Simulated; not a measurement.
# HfIr3: one candidate structure, part 3 of 3

Where does HfIr3 go from the start given, A15 type (Pm-3n, No. 223)?

DFT PBE, scalar-relativistic, plane waves, PAW. Earlier steps stand in the parts before.

### 4 Relaxing cell and atoms

Contents of input.yaml:

```yaml
crystal:
  lattice:
    - [5.0862919873, 0.0, 0.0]
    - [0.0, 5.0862919873, 0.0]
    - [0.0, 0.0, 5.0862919873]
  atoms:
    - { symbol: Hf, position: [0.0, 0.0, 0.0] }
    - { symbol: Hf, position: [0.5, 0.5, 0.5] }
    - { symbol: Ir, position: [0.0, 0.5, 0.25] }
    - { symbol: Ir, position: [0.0, 0.5, 0.75] }
    - { symbol: Ir, position: [0.25, 0.0, 0.5] }
    - { symbol: Ir, position: [0.75, 0.0, 0.5] }
    - { symbol: Ir, position: [0.5, 0.75, 0.0] }
    - { symbol: Ir, position: [0.5, 0.25, 0.0] }
basis:
  ecutwfc: 420
kpoints:
  mp_grid: { grid: [8, 8, 8] }
hamiltonian:
  xc: pbe
scf:
  occupations: { method: gaussian, width: 0.1 }
output:
  forces: true
  stress: true
  eigenvalues: true
relax:
  adjacent_minimum: "off"
  f_tol: 0.01
  max_steps: 80
  cell: { stress_tol: 0.05 }
```

Run with:

```sh
$ dft run input.yaml --threads 1 --pin off --max-ram 2560MiB --backend cpu --events-out ev --progress --plain --runs-dir out
```

What it wrote:

```text
Warning: RAYON_NUM_THREADS=1 ignored (pool sized by the plan → 1); use --threads N
Engine: dft, x86_64-unknown-linux-gnu
Pseudopotentials: kind: paw
Pseudopotential: Hf, paw, valence charge 26, recommended cutoff 420 eV (normal), Hf.paw
Pseudopotential: Ir, paw, valence charge 17, recommended cutoff 420 eV (normal), Ir.paw
Functional definition: PBE
  parameter kappa = 0.804
  parameter beta = 0.06672455060314922
  exchange = pbe_x(kappa = kappa, mu = beta*pi^2/3)
  correlation = pbe_c(beta = beta)
Crystal: 8 atoms, lattice volume = 131.584 Å³
Basis set: ecut = 420 eV, 2553 PW (Γ), exchange–correlation on 72×72×72 points (8 copies of the dense FFT grid, shifted against one another)
Bands: 93, of which v1, the nominal top of the filled ones, is band 77 counted from 1 (76 counted from 0)
Symmetry: 48 space group operations
Space group: Pm-3n (ITA 223), of the structure as read, at distance tolerance 5.1e-5 Å
k-points: 35 of 512
Non-local potential: Hf, projectors of the file, l = 0: 3, l = 1: 2, l = 2: 2, l = 3: 3
Non-local potential: Ir, projectors of the file, l = 0: 3, l = 1: 2, l = 2: 2, l = 3: 1
PAW form: soft (Blöchl's): semilocal exchange-correlation on the pseudo side does not see the compensation charge
PAW one-centre angular grid: Hf, 590 points (default); XC on 64 Gauss nodes
PAW one-centre angular grid: Ir, 590 points (default); XC on 64 Gauss nodes
Initial density: superposition of atomic densities (neutral atoms: chi_scale 0, normalization atom), corrected by the library's trained network
Initial wavefunctions: pseudopotential atomic-orbital guess
Functional: x = pbe(κ = 0.804, μ = 0.2195149727645171), c = pbe(β = 0.06672455060314922)
SCF iter   1: F=—  HF=-103055.962454 eV  |F-HF|=—  |Δ(HF+E_count)|=         —  Δρ=8.82e-3  dr2=5.69e-2  ethr=1.77e-3  ⟨swp⟩=4.6  Hψ=9403  notcnv=0  defer=24
preconditioner: auto → Kerker (q_TF=auto, 2.801 Å⁻¹)  [metal: Δε(μ)=0.010 eV  Ē_g=11.730 eV  σ=0.100 eV  W_gap=0.06  n_scr=56 (ndim 8)  ℏωp=32.7 eV  f_vac=0.000  D(μ)=13.58/eV (n_scr^D=178)]
SCF iter   2: F=—  HF=-103055.959289 eV  |F-HF|=—  |Δ(HF+E_count)|=   3.17e-3  Δρ=4.18e-3  dr2=1.69e-2  ethr=3.70e-5  ⟨swp⟩=2.2  Hψ=4550  notcnv=0  defer=88
SCF iter   3: F=—  HF=-103055.957719 eV  |F-HF|=—  |Δ(HF+E_count)|=   1.57e-3  Δρ=8.53e-4  dr2=1.32e-3  ethr=1.10e-5  ⟨swp⟩=2.0  Hψ=4536  notcnv=0  defer=88
SCF iter   4: F=—  HF=-103055.956960 eV  |F-HF|=—  |Δ(HF+E_count)|=   7.58e-4  Δρ=5.59e-4  dr2=3.73e-4  ethr=8.57e-7  ⟨swp⟩=2.0  Hψ=5233  notcnv=0  defer=88
SCF iter   5: F=—  HF=-103055.956907 eV  |F-HF|=—  |Δ(HF+E_count)|=   5.34e-5  Δρ=1.23e-4  dr2=2.03e-5  ethr=2.42e-7  ⟨swp⟩=2.1  Hψ=4176  notcnv=0  defer=88
SCF iter   6: F=—  HF=-103055.956893 eV  |F-HF|=—  |Δ(HF+E_count)|=   1.38e-5  Δρ=2.99e-5  dr2=6.61e-7  ethr=1.32e-8  ⟨swp⟩=2.0  Hψ=4553  notcnv=0  defer=88
SCF iter   7: F=-103055.956893 eV  HF=-103055.956893 eV  |F-HF|=6.62e-9  |Δ(HF+E_count)|=   2.66e-7  Δρ=6.12e-6  dr2=3.18e-8  ethr=6.49e-11  ⟨swp⟩=8.7  Hψ=13465  notcnv=0
SCF 1 converged in 7 iterations: F = -103055.956893 eV  dr2 = 3.18e-8
relax step   1: F+E_penalty+E_count = -103055.95689283 eV  Δ(F+E_penalty+E_count) = +0.000e0 eV  max|allowed force component| = 2.660e-17 eV/Å  Δτ_max = 0.0000 Å  P = -0.018 GPa  Ω = 131.584 Å³  (7 SCF iters, dr2 threshold 1.00e-7 eV, accepted)
Initial density: handed on by an earlier stage of this run
Initial wavefunctions: pseudopotential atomic-orbital guess (no wavefunctions were taken with the density)
iter 1 solved again at ethr=4.56e-8 eV; its pass at ethr=3.10e-3 eV (dr2=7.02e-5 eV) is discarded
SCF iter   1: F=—  HF=-103055.956911 eV  |F-HF|=—  |Δ(HF+E_count)|=         —  Δρ=6.13e-6  dr2=3.09e-8  ethr=4.56e-8  ⟨swp⟩=3.0  Hψ=18395  notcnv=0
preconditioner: auto → Kerker (q_TF=auto, 2.801 Å⁻¹)  [metal: Δε(μ)=0.002 eV  Ē_g=11.712 eV  σ=0.100 eV  W_gap=0.01  n_scr=56 (ndim 8)  ℏωp=32.7 eV  f_vac=0.000  D(μ)=13.78/eV (n_scr^D=178)]
SCF iter   2: F=—  HF=-103055.956893 eV  |F-HF|=—  |Δ(HF+E_count)|=   1.78e-5  Δρ=3.74e-6  dr2=1.22e-8  ethr=2.00e-11  ⟨swp⟩=2.7  Hψ=6510  notcnv=0
SCF iter   3: F=—  HF=-103055.956893 eV  |F-HF|=—  |Δ(HF+E_count)|=   2.66e-9  Δρ=1.58e-6  dr2=2.90e-9  ethr=7.92e-12  ⟨swp⟩=2.0  Hψ=4892  notcnv=0
SCF iter   4: F=—  HF=-103055.956893 eV  |F-HF|=—  |Δ(HF+E_count)|=   1.25e-9  Δρ=5.08e-7  dr2=4.09e-10  ethr=1.88e-12  ⟨swp⟩=2.1  Hψ=5480  notcnv=0
iter 5 did not close the SCF: its close was put off for the readings that it lacked (scf_convergence_deferred on its scf_iter line)
SCF iter   5: F=-103055.956893 eV  HF=-103055.956893 eV  |F-HF|=7.28e-11  |Δ(HF+E_count)|=  2.91e-11  Δρ=1.50e-7  dr2=4.22e-11  ethr=1.00e-12  ⟨swp⟩=1.0  Hψ=3255  notcnv=0
SCF iter   6: F=-103055.956893 eV  HF=-103055.956893 eV  |F-HF|=0.00e0  |Δ(HF+E_count)|=  5.82e-11  Δρ=6.36e-8  dr2=2.64e-12  ethr=1.00e-12  ⟨swp⟩=2.6  Hψ=9703  notcnv=0
SCF 2 converged in 6 iterations: F = -103055.956893 eV  dr2 = 2.64e-12
relax step   2: F+E_penalty+E_count = -103055.95689284 eV  Δ(F+E_penalty+E_count) = -8.178e-9 eV  max|allowed force component| = 3.260e-17 eV/Å  Δτ_max = 0.0000 Å  P = -0.018 GPa  Ω = 131.584 Å³  stress off target by 1.80e-2 GPa  SCF on the basis re-selected at this cell (its energy is not comparable with the rows above)  (6 SCF iters)
basis re-selected at this cell: Δ(F+E_penalty+E_count) = -8.178e-9 eV, ΔP = -0.000 GPa vs the last step (what re-selecting the basis moved, of the pressure what is left beyond the Pulay correction that the steps carried, after the strain that the cell walked since its last selection, with what the two solves' SCF thresholds leave and, on support functions, any second-order correction that the steps lacked; it is no measure of the basis error at this ecutwfc). This SCF's stress stands 1.80e-2 GPa from its target on what of the cell is left free (relax.cell.stress_tol is 5.00e-2 GPa) and its largest allowed force component is 3.26e-17 eV/Å (relax.f_tol is 1.00e-2 eV/Å): within both
SCF converged after 6 iterations
Free energy (F): -103055.956893 eV
Harris-Foulkes:  -103055.956893 eV  (|F-HF|=0.00e0)
Internal energy: -103055.887982 eV  (E = F + TS)
E sigma→0 (E₀):  -103055.922437 eV
Entropy (-TS):   -0.068911 eV (-8.614 meV/atom)
Fermi energy:    22.748846 eV
--- Per-component energies (eV) ---
  E_band       = -479.898412
  E_kinetic    = 4585.029106
  E_local      = -16864.921604  (includes V_loc(G=0)·N_el)
  E_nonlocal   = -2046.092075
  E_hartree    = 7363.531119
  E_xc         = -2205.908369
  E_vxc        = -2330.000296  (∫ρ·V_xc dr)
  E_paw        = -69198.631692  (= ΣΔE_a)
  E_vpaw       = 1449.023796  (= ΣTr[D̂ρ^β])
  E_aug_tail   = 0.000369  (compensation charges beyond the density's cutoff)
  E_ewald      = -24688.894836
  E_smearing   = -0.068911  (= −TS)
  E_closure    = 0.000000  (closes the sum)
  Σ components = -103055.956893   (vs F -103055.956893, Δ=0.00e0)
--- Forces (eV/Å), atoms counted from 1 ---
  atom   1  Hf    -0.00000000     0.00000000     0.00000000
  atom   2  Hf     0.00000000    -0.00000000     0.00000000
  atom   3  Ir     0.00000000    -0.00000000    -0.00000000
  atom   4  Ir     0.00000000     0.00000000    -0.00000000
  atom   5  Ir    -0.00000000     0.00000000     0.00000000
  atom   6  Ir     0.00000000    -0.00000000     0.00000000
  atom   7  Ir    -0.00000000    -0.00000000     0.00000000
  atom   8  Ir     0.00000000     0.00000000     0.00000000
  max |Σ_I F_I| component: 9.25e-18 eV/Å
--- Stress (GPa, compression-positive) ---
       -0.017977      -0.000000      -0.000000
       -0.000000      -0.017977       0.000000
        0.000000      -0.000000      -0.017977
  P = ⅓ Tr σ = -0.0180 GPa (-0.180 kbar)
--- Band table (eV; the first three rows and the last of 35) ---
  k-point 0: bands = ["-69.2159", "-69.2072", "-69.2072", "-69.1570", "-69.1570", "-69.1570", "-38.6866", "-38.6863", "-26.5831", "-26.5831", "-26.5333", "-26.1374", "-26.1374", "-26.1374", "-26.0195", "-26.0195", "-26.0195", "-26.0095", "-26.0095", "-26.0095", "-25.9757", "-25.9757", "-25.9757", "-25.7740", "-25.7740", "-25.7740", "-7.4201", "-7.4201", "-7.4201", "-7.4138", "-7.4138", "-7.4138", "11.3555", "11.3622", "11.3622", "11.3622", "11.3628", "11.3628", "11.3628", "11.3653", "11.3653", "11.3653", "11.3715", "11.3746", "11.3746", "11.3746", "13.5299", "16.2507", "16.2507", "17.6430", "17.6430", "17.6430", "17.6595", "17.9689", "18.8829", "18.9639", "18.9639", "18.9639", "18.9944", "18.9944", "18.9944", "19.5329", "19.5329", "20.1245", "20.1245", "20.1245", "21.0627", "21.0627", "21.7083", "21.7083", "21.7083", "22.4801", "22.4801", "22.4801", "22.4977", "22.4977", "22.4977", "22.5381", "22.5381", "25.0979", "25.0979", "25.2549", "25.2549", "25.2549", "25.8980", "25.8980", "25.8980", "26.1034", "26.1034", "26.1034", "28.0930", "30.6717", "30.6717"]
  k-point 1: bands = ["-69.2151", "-69.2074", "-69.2058", "-69.1590", "-69.1570", "-69.1570", "-38.6866", "-38.6864", "-26.5823", "-26.5687", "-26.5204", "-26.1362", "-26.1362", "-26.1322", "-26.0261", "-26.0261", "-26.0234", "-26.0082", "-26.0022", "-26.0022", "-25.9775", "-25.9775", "-25.9770", "-25.8053", "-25.7741", "-25.7741", "-7.4214", "-7.4195", "-7.4195", "-7.4158", "-7.4136", "-7.4136", "11.3563", "11.3620", "11.3624", "11.3624", "11.3624", "11.3632", "11.3632", "11.3658", "11.3658", "11.3658", "11.3710", "11.3743", "11.3743", "11.3743", "13.6643", "16.2080", "16.3881", "17.3959", "17.6768", "17.6768", "17.7027", "18.2650", "18.7242", "18.7905", "18.7905", "18.8915", "18.9981", "19.0393", "19.0393", "19.3518", "19.6855", "20.0424", "20.3099", "20.3099", "21.0905", "21.3177", "21.5642", "21.5642", "21.6170", "22.2948", "22.3863", "22.3863", "22.4063", "22.5813", "22.5833", "22.5833", "22.7159", "24.8604", "25.1644", "25.1644", "25.2525", "25.3276", "25.3473", "25.5293", "25.5293", "26.1099", "26.7596", "26.7596", "28.4337", "30.5113", "30.5215"]
  k-point 2: bands = ["-69.2134", "-69.2081", "-69.2011", "-69.1647", "-69.1570", "-69.1570", "-38.6867", "-38.6865", "-26.5797", "-26.5607", "-26.4501", "-26.1335", "-26.1335", "-26.1177", "-26.0349", "-26.0332", "-26.0332", "-26.0045", "-25.9942", "-25.9942", "-25.9813", "-25.9813", "-25.9807", "-25.8938", "-25.7742", "-25.7742", "-7.4246", "-7.4205", "-7.4183", "-7.4183", "-7.4129", "-7.4129", "11.3585", "11.3613", "11.3614", "11.3625", "11.3625", "11.3643", "11.3643", "11.3669", "11.3669", "11.3673", "11.3697", "11.3733", "11.3733", "11.3737", "14.0499", "16.0881", "16.6965", "17.1125", "17.7625", "17.7625", "17.8815", "18.3270", "18.3401", "18.5048", "18.5048", "18.9157", "19.0041", "19.1209", "19.1209", "19.3316", "19.9452", "19.9906", "20.6497", "20.6497", "21.0243", "21.3261", "21.3261", "21.5181", "21.5201", "22.1039", "22.1726", "22.1726", "22.2541", "22.6670", "22.7502", "22.7502", "22.8448", "23.9110", "24.3284", "24.3284", "24.7467", "25.5117", "25.9696", "26.1098", "26.2176", "26.2176", "27.3815", "27.3815", "28.4861", "29.2280", "30.1872"]
  k-point 34: bands = ["-69.1836", "-69.1836", "-69.1836", "-69.1836", "-69.1836", "-69.1836", "-38.6873", "-38.6873", "-26.1870", "-26.1870", "-26.1870", "-26.1870", "-26.1870", "-26.1870", "-26.1003", "-26.1003", "-26.0266", "-26.0266", "-26.0266", "-26.0266", "-26.0266", "-26.0266", "-26.0018", "-26.0018", "-26.0018", "-26.0018", "-7.4222", "-7.4222", "-7.4222", "-7.4222", "-7.4222", "-7.4222", "11.3648", "11.3648", "11.3648", "11.3648", "11.3648", "11.3648", "11.3672", "11.3672", "11.3708", "11.3708", "11.3708", "11.3708", "11.3708", "11.3708", "17.4190", "17.4190", "17.4190", "17.4190", "17.4190", "17.4190", "18.2553", "18.2553", "19.0663", "19.0663", "19.0663", "19.0663", "19.2315", "19.2315", "19.2315", "19.2315", "19.2315", "19.2315", "19.8640", "19.8640", "19.8640", "19.8640", "19.8640", "19.8640", "21.7732", "21.7732", "21.7732", "21.7732", "21.7732", "21.7732", "23.2663", "23.2663", "23.2663", "23.2663", "23.2663", "23.2663", "24.4098", "24.4098", "26.9643", "26.9643", "26.9643", "26.9643", "27.7043", "27.7043", "27.7043", "27.7043", "27.7043"]
--- Relaxed structure (1 steps of the walk, 1 accepted, 1 SCFs on fresh bases) ---
  F+E_penalty+E_count = -103055.95689284 eV   max|allowed force component| = 3.260e-17 eV/Å   (the final SCF, on the basis selected at the relaxed cell)
  cell:  # Å, volume = 131.5842 Å³
    - [5.0862919873, 0.0, 0.0]
    - [0.0, 5.0862919873, 0.0]
    - [0.0, 0.0, 5.0862919873]
  atoms:
    - { symbol: Hf, position: [0.0, 0.0, 0.0] }
    - { symbol: Hf, position: [0.49999999999999994, 0.49999999999999994, 0.49999999999999994] }
    - { symbol: Ir, position: [0.0, 0.49999999999999994, 0.24999999999999997] }
    - { symbol: Ir, position: [0.0, 0.49999999999999994, 0.7499999999999999] }
    - { symbol: Ir, position: [0.24999999999999997, 0.0, 0.49999999999999994] }
    - { symbol: Ir, position: [0.7499999999999999, 0.0, 0.49999999999999994] }
    - { symbol: Ir, position: [0.49999999999999994, 0.7499999999999999, 0.0] }
    - { symbol: Ir, position: [0.49999999999999994, 0.24999999999999997, 0.0] }
```

It took 26 s on 1 thread of Intel Xeon 6975P-C (Granite Rapids), shared host; peak memory 0.64 GiB.

The steps of the relaxation:

```
step  E - E(step 1) (eV/cell)  largest force component (eV/Å)  pressure (GPa)  volume (Å³)
   1                   0.0000                          0.0000           -0.02       131.58
   2                   0.0000                          0.0000           -0.02       131.58
```

Step 1 is the start. Step 2 repeats the geometry before it on a plane-wave basis chosen anew for that cell, so its energy need not be comparable with the rows above.

|  | before | after | change |
| --- | --- | --- | --- |
| a (Å) | 5.086 | 5.086 | 0.0 % |
| b (Å) | 5.086 | 5.086 | 0.0 % |
| c (Å) | 5.086 | 5.086 | 0.0 % |
| volume (Å³/atom) | 16.45 | 16.45 | 0.0 % |
| shortest distance (Å) | 2.543 | 2.543 | 0.0 % |
| space group (0.01 Å) | Pm-3n | Pm-3n | same |

The run keeps the 48 symmetry operations of the start, so it could not have lowered the symmetry.

### 5 Variant: scf.algorithm direct_min

input.yaml: that of step 4 with these lines changed.

```diff
@@ -22,10 +22,6 @@
   occupations: { method: gaussian, width: 0.1 }
+  algorithm: direct_min
 output:
   forces: true
+  eigenvalues: true
   stress: true
-  eigenvalues: true
-relax:
-  adjacent_minimum: "off"
-  f_tol: 0.01
-  max_steps: 80
-  cell: { stress_tol: 0.05 }
```

Run with:

```sh
$ dft run input.yaml --threads 1 --pin off --max-ram 2560MiB --backend cpu --events-out ev --progress --plain --runs-dir out
```

What it wrote, shortened:

```text
Warning: RAYON_NUM_THREADS=1 ignored (pool sized by the plan → 1); use --threads N
[...]
Pseudopotentials: kind: paw
Pseudopotential: Hf, paw, valence charge 26, recommended cutoff 420 eV (normal), Hf.paw
Pseudopotential: Ir, paw, valence charge 17, recommended cutoff 420 eV (normal), Ir.paw
Functional definition: PBE
[...]
Crystal: 8 atoms, lattice volume = 131.584 Å³
[...]
  atom   5  Ir     0.00000000     0.00000000     0.00000000
  atom   6  Ir     0.00000000    -0.00000000     0.00000000
  atom   7  Ir    -0.00000000    -0.00000000     0.00000000
  atom   8  Ir     0.00000000     0.00000000     0.00000000
[...]
--- Stress (GPa, compression-positive) ---
       -0.018032      -0.000000       0.000000
       -0.000000      -0.018032       0.000000
        0.000000       0.000000      -0.018032
  P = ⅓ Tr σ = -0.0180 GPa (-0.180 kbar)
--- Band table (eV; the first three rows and the last of 35) ---
[...]
```

Wall time 52 s (1 thread of Intel Xeon 6975P-C (Granite Rapids), shared host); peak memory 1.4 GiB.

| run | ending | energy change | pressure (GPa) | gap (eV) | force (eV/Å) | cycles | time |
| --- | --- | --- | --- | --- | --- | --- | --- |
| step 4 | converged | 0 | 0.0 | 0.00 | 0.00 | - | 26 s |
| variant | converged | 0.0 meV/atom | 0.0 | 0.00 | 0.00 | 5 | 52 s |

The changed solver doesn't alter the result here (within 0.5 meV/atom).

### 6 Results

This closing draws on all 3 parts. Changes of volume or cell count from the first structure of part 1.

Formation energies count from the elements, computed with the same settings in runs not shown here.

```
                          quantity                                                                      value
                              cell  a = 5.086 Å, b = 5.086 Å, c = 5.086 Å, α = 90.00°, β = 90.00°, γ = 90.00°
                       space group                                                            Pm-3n (No. 223)
                            volume                                                              16.45 Å³/atom
                   gap on the mesh                                                               none (metal)
formation energy from the elements                                                             -0.166 eV/atom
```

The space group stayed Pm-3n, and from the first guess the volume went from 15.42 to 16.45 Å³/atom. With -0.17 eV/atom it lies under the elements, which doesn't yet make it stable against other compounds of them. Spin-orbit coupling is left out for Hf, Ir.
